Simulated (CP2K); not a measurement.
# PM6 run of BH3O3 (boric acid)

What is the vertical singlet–triplet gap of BH3O3 (boric acid) at PM6? 

Program for the calculation: CP2K 2026.2.

2 further runs of the same task are left out: 1 that didn't finish, 1 set aside as unsound or not needed.

**1. The structure to begin with**

BH3O3 has 7 atoms, charge 0, and is taken as a singlet. As SMILES, `OB(O)O`. Geometry: relaxed at PBE0-D4/def2-TZVP. This is a higher conformer, about 20 kJ/mol above the lowest found by a separate search.

Bond lengths: O1–B2 1.367 Å, B2–O3 1.360 Å, B2–O4 1.376 Å, O1–H5 0.957 Å, O3–H6 0.959 Å, O4–H7 0.957 Å. Angles: O1–B2–O3 116.5°, O1–B2–O4 125.2°, O3–B2–O4 118.3°, B2–O1–H5 115.3°, B2–O3–H6 111.6°, B2–O4–H7 115.8°.

**2. The energy at PM6**

The input, mol.inp:

```
&FORCE_EVAL
    METHOD QUICKSTEP
    &DFT
        &QS
            METHOD PM6
            EPS_DEFAULT 1.0E-10
            &SE
                &COULOMB
                    CUTOFF [angstrom] 50
                    RC_RANGE [angstrom] 0
                &END COULOMB
                &EXCHANGE
                    CUTOFF [angstrom] 50
                    RC_RANGE [angstrom] 0
                &END EXCHANGE
            &END SE
        &END QS
        &POISSON
            PERIODIC NONE
            POISSON_SOLVER ANALYTIC
        &END POISSON
        &SCF
            SCF_GUESS ATOMIC
            EPS_SCF 1.0E-07
            MAX_SCF 80
            &DIAGONALIZATION
                ALGORITHM STANDARD
            &END DIAGONALIZATION
            &MIXING
                METHOD DIRECT_P_MIXING
                ALPHA 0.4
            &END MIXING
        &END SCF
        &PRINT
            &MOMENTS
                PERIODIC F
                REFERENCE COM
                MAX_MOMENT 1
            &END MOMENTS
            &MO ON
                ENERGIES T
                OCCUPATION_NUMBERS T
                NDIGITS 6
                &EACH
                    QS_SCF 0
                &END EACH
                ADD_LAST NUMERIC
            &END MO
            &HIRSHFELD OFF
            &END HIRSHFELD
        &END PRINT
    &END DFT
    # structure
    &SUBSYS
        &CELL
            ABC 10.7 10.1 11.1
            PERIODIC NONE
        &END CELL
        &COORD
            UNIT bohr
            O     -2.0970291     1.5166942     0.6083028
            B     -0.0230547    -0.0128501     0.4321804
            O      0.9471307    -0.8868485     2.6458055
            O      1.1351585    -0.7205526    -1.7865471
            H     -2.7540869     2.1138476    -0.9665949
            H      2.3939051    -1.9430164     2.3706614
            H      0.3977873    -0.0674632    -3.3038082
        &END COORD
        &TOPOLOGY
            &CENTER_COORDINATES
            &END CENTER_COORDINATES
        &END TOPOLOGY
    &END SUBSYS
&END FORCE_EVAL

&GLOBAL
    PROJECT_NAME mol
    RUN_TYPE ENERGY
    PRINT_LEVEL MEDIUM
&END GLOBAL
```

Started as:

```sh
$ OMP_NUM_THREADS=1 cp2k.psmp -i mol.inp > mol.out 2>&1
```

Output:

```text
CP2K| version string:                                       CP2K version 2026.2
[...]
 GLOBAL| Method name                                                        CP2K
[...]
 GLOBAL| Run type                                                         ENERGY
[...]
                             - Atoms:                                          7
[...]
                             - Spherical basis functions:                     19
[...]
 Number of electrons:                                                         24
[...]
     1 P_Mix/Diag. 0.40E+00    0.0     0.65635238       -30.4964752898 -3.05E+01
[...]
    16 DIIS/Diag.  0.64E-07    0.0     0.00000007       -35.8192604042 -9.95E-14
  *** SCF run converged in    16 steps ***
  Core-core repulsion energy [eV]:                           1418.04968906559475
  Core Hamiltonian energy [eV]:                             -1658.74924928488872
  Two-electron integral energy [eV]:                        -1467.98416819365366
  Electronic energy [eV]:                                   -2392.74133338171578
  Total energy [eV]:                                         -974.69164431612069
  Atomic reference energy [eV]:                               965.06995705857105
  Heat of formation [kcal/mol]:                              -221.88139680591868
[...]
 SE_DIPOLE| Moment [Debye]         -0.00223855      -0.20753249       3.02410692
 SE_DIPOLE| Derivative [a.u.]       0.00000000       0.00000000       0.00000000
 ENERGY| Total FORCE_EVAL ( QS ) energy [hartree]            -35.819260404181136
[...]
```

Run time: 0.26 s. Hardware: 1 thread of Arm Neoverse V1, shared host.

**3. The triplet, same level**

The input, job.inp:

```
&FORCE_EVAL
   METHOD QUICKSTEP
   &DFT
      MULTIPLICITY 3
      SPIN_POLARIZED T
      &QS
         METHOD PM6
         EPS_DEFAULT 1.0E-10
         &SE
            &COULOMB
               CUTOFF [angstrom] 50
               RC_RANGE [angstrom] 0
            &END COULOMB
            &EXCHANGE
               CUTOFF [angstrom] 50
               RC_RANGE [angstrom] 0
            &END EXCHANGE
         &END SE
      &END QS
      &POISSON
         PERIODIC NONE
         POISSON_SOLVER ANALYTIC
      &END POISSON
      &SCF
         SCF_GUESS ATOMIC
         EPS_SCF 1.0E-07
         MAX_SCF 80
         &DIAGONALIZATION
            ALGORITHM STANDARD
         &END DIAGONALIZATION
         &MIXING
            METHOD DIRECT_P_MIXING
            ALPHA 0.4
         &END MIXING
      &END SCF
      &PRINT
         &MOMENTS
            PERIODIC F
            REFERENCE COM
            MAX_MOMENT 1
         &END MOMENTS
         &MO ON
            ENERGIES T
            OCCUPATION_NUMBERS T
            NDIGITS 6
            &EACH
               QS_SCF 0
            &END EACH
            ADD_LAST NUMERIC
         &END MO
         &HIRSHFELD OFF
         &END HIRSHFELD
      &END PRINT
   &END DFT
   &SUBSYS
      &CELL
         ABC 10.7 10.1 11.1
         PERIODIC NONE
      &END CELL
      &COORD
         UNIT bohr
         O     -2.0970291     1.5166942     0.6083028
         B     -0.0230547    -0.0128501     0.4321804
         O      0.9471307    -0.8868485     2.6458055
         O      1.1351585    -0.7205526    -1.7865471
         H     -2.7540869     2.1138476    -0.9665949
         H      2.3939051    -1.9430164     2.3706614
         H      0.3977873    -0.0674632    -3.3038082
      &END COORD
      &TOPOLOGY
         &CENTER_COORDINATES
         &END CENTER_COORDINATES
      &END TOPOLOGY
   &END SUBSYS
&END FORCE_EVAL
&GLOBAL
   PROJECT job
   RUN_TYPE ENERGY
   PRINT_LEVEL MEDIUM
&END GLOBAL
```

Started as:

```sh
$ OMP_NUM_THREADS=1 cp2k.psmp -i job.inp > job.out 2>&1
```

Output:

```text
CP2K| version string:                                       CP2K version 2026.2
[...]
 GLOBAL| Method name                                                        CP2K
[...]
 GLOBAL| Run type                                                         ENERGY
[...]
                             - Atoms:                                          7
[...]
                             - Spherical basis functions:                     19
[...]
 Number of electrons:                                                         13
[...]
     1 P_Mix/Diag. 0.40E+00    0.0     0.56052907       -30.4964752898 -3.05E+01
[...]
    31 DIIS/Diag.  0.11E-06    0.0     0.00000008       -35.6219941671 -4.62E-13
  *** SCF run converged in    31 steps ***
  Core-core repulsion energy [eV]:                           1418.04968906559475
  Core Hamiltonian energy [eV]:                             -1616.83795513669338
  Two-electron integral energy [eV]:                        -1541.07098189267026
  Electronic energy [eV]:                                   -2387.37344608302828
  Total energy [eV]:                                         -969.32375701743365
  Atomic reference energy [eV]:                               965.06995705857105
  Heat of formation [kcal/mol]:                               -98.09496519072540
[...]
 SE_DIPOLE| Moment [Debye]         -0.43515571       0.25669615       0.96040114
 SE_DIPOLE| Derivative [a.u.]       0.00000000       0.00000000       0.00000000
 ENERGY| Total FORCE_EVAL ( QS ) energy [hartree]            -35.621994167117130
[...]
```

Wall time 0.3 s (1 thread of Arm Neoverse V1, shared host).

**4. What came out**

Level: PM6.

```
                                        quantity            value
                           singlet: total energy     -35.81926 Eh
                          singlet: dipole moment           3.03 D
                            singlet: HOMO energy        -12.13 eV
                      singlet: heat of formation  -221.9 kcal/mol
                           triplet: total energy     -35.62199 Eh
                          triplet: dipole moment           1.09 D
     triplet: HOMO energy (highest over α and β)         -6.60 eV
                      triplet: heat of formation   -98.1 kcal/mol
vertical energy of the triplet above the singlet         5.368 eV
```

At this shape the triplet lies 5.37 eV (124 kcal/mol) above the singlet.
